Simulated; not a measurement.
**ClF₂H₁₁Si₄ (built from SMILES Cl.F.F[Si]([SiH3])([SiH3])[SiH3]): search for a transition state**

Wanted: the transition state of a ligand exchange through a proton shuttle (form Si1–Cl7, H6–F9, Si2–H8 and break Si1–Si2, H6–Cl7, H8–F9). The guess is relaxed with those distances held, a saddle search follows, and vibrations and two downhill relaxations check it.

Program: an electronic-structure code, Gaussian basis. Level of theory: PBE0-D4, def2-SVP first, then def2-TZVP. These are calculated values, not measurements.

190 further runs of the same task are left out: 190 set aside as unsound or not needed. Runs told in other sessions of the task aren't counted.

## Step 1: The starting structure

The guess: 18 atoms, charge 0, spin multiplicity 1.

Atoms are counted from 1 here; the program's logs count them from 0.

Bond lengths: Si1–Si3 2.343 Å, Si1–Si4 2.341 Å, Si1–F5 1.636 Å, Si2–H10 1.465 Å, Si2–H11 1.469 Å, Si2–H12 1.468 Å, Si3–H13 1.476 Å, Si3–H14 1.459 Å, Si3–H15 1.456 Å, Si4–H16 1.468 Å, Si4–H17 1.466 Å, Si4–H18 1.464 Å, H6–Cl7 1.284 Å. Angles: Si3–Si1–Si4 126.7°, Si3–Si1–F5 105.6°, Si4–Si1–F5 102.8°, H10–Si2–H11 107.0°, H10–Si2–H12 105.2°, H11–Si2–H12 106.4°, Si1–Si3–H13 105.4°, Si1–Si3–H14 109.7°, Si1–Si3–H15 114.1°, H13–Si3–H14 106.7°, H13–Si3–H15 107.5°, H14–Si3–H15 112.9°, Si1–Si4–H16 112.2°, Si1–Si4–H17 108.1°, Si1–Si4–H18 113.7°, H16–Si4–H17 107.4°, H16–Si4–H18 107.2°, H17–Si4–H18 108.0°.

Geometry (Å):

| atom | x (Å) | y (Å) | z (Å) |
| --- | --- | --- | --- |
| Si1 | -0.4189 | -0.3288 | -0.5489 |
| Si2 | -0.4236 | 0.5331 | 1.9330 |
| Si3 | 1.6047 | -0.8625 | -1.6019 |
| Si4 | -2.3658 | -1.6286 | -0.5203 |
| F5 | -0.9228 | 1.0647 | -1.2433 |
| H6 | 2.1186 | 2.7718 | 0.2722 |
| Cl7 | 1.7389 | 3.9951 | 0.3544 |
| H8 | 0.9636 | 0.7355 | 0.8102 |
| F9 | 2.0912 | 0.9619 | 0.3244 |
| H10 | -1.7826 | 1.0748 | 1.8642 |
| H11 | -0.5145 | -0.7672 | 2.6104 |
| H12 | 0.3004 | 1.4265 | 2.8451 |
| H13 | 1.2563 | -1.8472 | -2.6453 |
| H14 | 2.4846 | -1.5441 | -0.6579 |
| H15 | 2.2471 | 0.2649 | -2.2614 |
| H16 | -2.8618 | -1.9155 | -1.8717 |
| H17 | -2.0457 | -2.9130 | 0.1102 |
| H18 | -3.4695 | -1.0213 | 0.2265 |

Distances that are to change: Si1–Cl7 4.92 Å, H6–F9 1.81 Å, Si2–H8 1.80 Å, Si1–Si2 2.63 Å, H6–Cl7 1.28 Å, H8–F9 1.25 Å.

## Step 2: Constrained relaxation of the guess

hold/in.yaml

```yaml
crystal:
  periodic: [false, false, false]
  atoms:
    - {symbol: Si, position_ang: [-0.418900, -0.328800, -0.548900]}
    - {symbol: Si, position_ang: [-0.423600, 0.533100, 1.933000]}
    - {symbol: Si, position_ang: [1.604700, -0.862500, -1.601900]}
    - {symbol: Si, position_ang: [-2.365800, -1.628600, -0.520300]}
    - {symbol: F, position_ang: [-0.922800, 1.064700, -1.243300]}
    - {symbol: H, position_ang: [2.118600, 2.771800, 0.272200]}
    - {symbol: Cl, position_ang: [1.738900, 3.995100, 0.354400]}
    - {symbol: H, position_ang: [0.963600, 0.735500, 0.810200]}
    - {symbol: F, position_ang: [2.091200, 0.961900, 0.324400]}
    - {symbol: H, position_ang: [-1.782600, 1.074800, 1.864200]}
    - {symbol: H, position_ang: [-0.514500, -0.767200, 2.610400]}
    - {symbol: H, position_ang: [0.300400, 1.426500, 2.845100]}
    - {symbol: H, position_ang: [1.256300, -1.847200, -2.645300]}
    - {symbol: H, position_ang: [2.484600, -1.544100, -0.657900]}
    - {symbol: H, position_ang: [2.247100, 0.264900, -2.261400]}
    - {symbol: H, position_ang: [-2.861800, -1.915500, -1.871700]}
    - {symbol: H, position_ang: [-2.045700, -2.913000, 0.110200]}
    - {symbol: H, position_ang: [-3.469500, -1.021300, 0.226500]}
basis:
  gaussian: {orbitals: def2-SVP}
hamiltonian: {xc: pbe0, dispersion: d4}
relax: {f_tol: 0.04, max_steps: 150, escape_saddle: false, constraints: [{distance: [0, 6]}, {distance: [5, 8]}, {distance: [1, 7]}, {distance: [0, 1]}, {distance: [5, 6]}, {distance: [7, 8]}]}
```

The run is started by

```bash
$ dft run in.yaml --threads 4 --pin off --events-out ev --progress --plain --max-ram 66560MiB --backend cuda --devices 0, --max-vram 37GiB
```

The runs that follow: Force constants to start from; Saddle search in the small basis; Saddle search in triple zeta; Checking the order of the point; Relaxing after a step of 0.30 Å one way along the mode; Relaxing after a step of 0.30 Å the other way along the mode.

What does the calculation give? Wanted: imaginary mode; barrier from the start side; barrier from the end side; energy of the step; pairs that change; zero-point energy at the saddle.

The runs gave:

```
                       quantity                                                       value
                 imaginary mode                                                  1025i cm⁻¹
    barrier from the start side                                                159.6 kJ/mol
      barrier from the end side                                                265.8 kJ/mol
             energy of the step                                               -106.1 kJ/mol
              pairs that change  Si1–F9 formed, Si2–H8 formed, Si1–Si2 broken, H8–F9 broken
zero-point energy at the saddle                                                    2.573 eV
```

What this shows: The point has a single imaginary mode (1025i cm⁻¹), as a transition state must. The two relaxations don't end on the planned structures: the search found another step. At PBE0-D4/def2-TZVP the electronic barrier is 159.6 kJ/mol, about 64 kT at 298 K, and the step runs 106.1 kJ/mol downhill. The barrier is thin enough for tunnelling; the leading (Wigner) term alone is a factor of 2.0 at 298 K. A step off the saddle overshot and began above it in energy, so the link to its end is likely but not proven.

Cost: 197 of the runs behind this (inputs of 2 to 18 atoms) took 0.1 s to 5.2 min of wall time each (median 2.5 s), on 4 threads of AMD EPYC 7R13, plus one NVIDIA H100 GPU for 84 of the runs. Among them: PBE0-D4/def2-TZVP relaxation (6 runs, 2 to 14 atoms), 0.5 to 28 s each on 4 threads, plus one NVIDIA H100 GPU for 2 of the runs; PBE0-D4/def2-SVP (5 runs, 18 atoms), 2.5 s to 5.1 min each on 4 threads, plus one NVIDIA H100 GPU for 2 of the runs; PBE0-D4/def2-TZVP vibrational analysis (9 runs, 2 to 18 atoms), 0.8 s to 5.2 min each on 4 threads, plus one NVIDIA H100 GPU for 5 of the runs; PBE0-D4/def2-TZVP (2 runs, 18 atoms), 2.6 to 2.9 min each on one NVIDIA H100 GPU, with 4 threads. The times give a sense of scale, and aren't a controlled comparison. The hosts and some GPUs were shared, and the program was a development build.
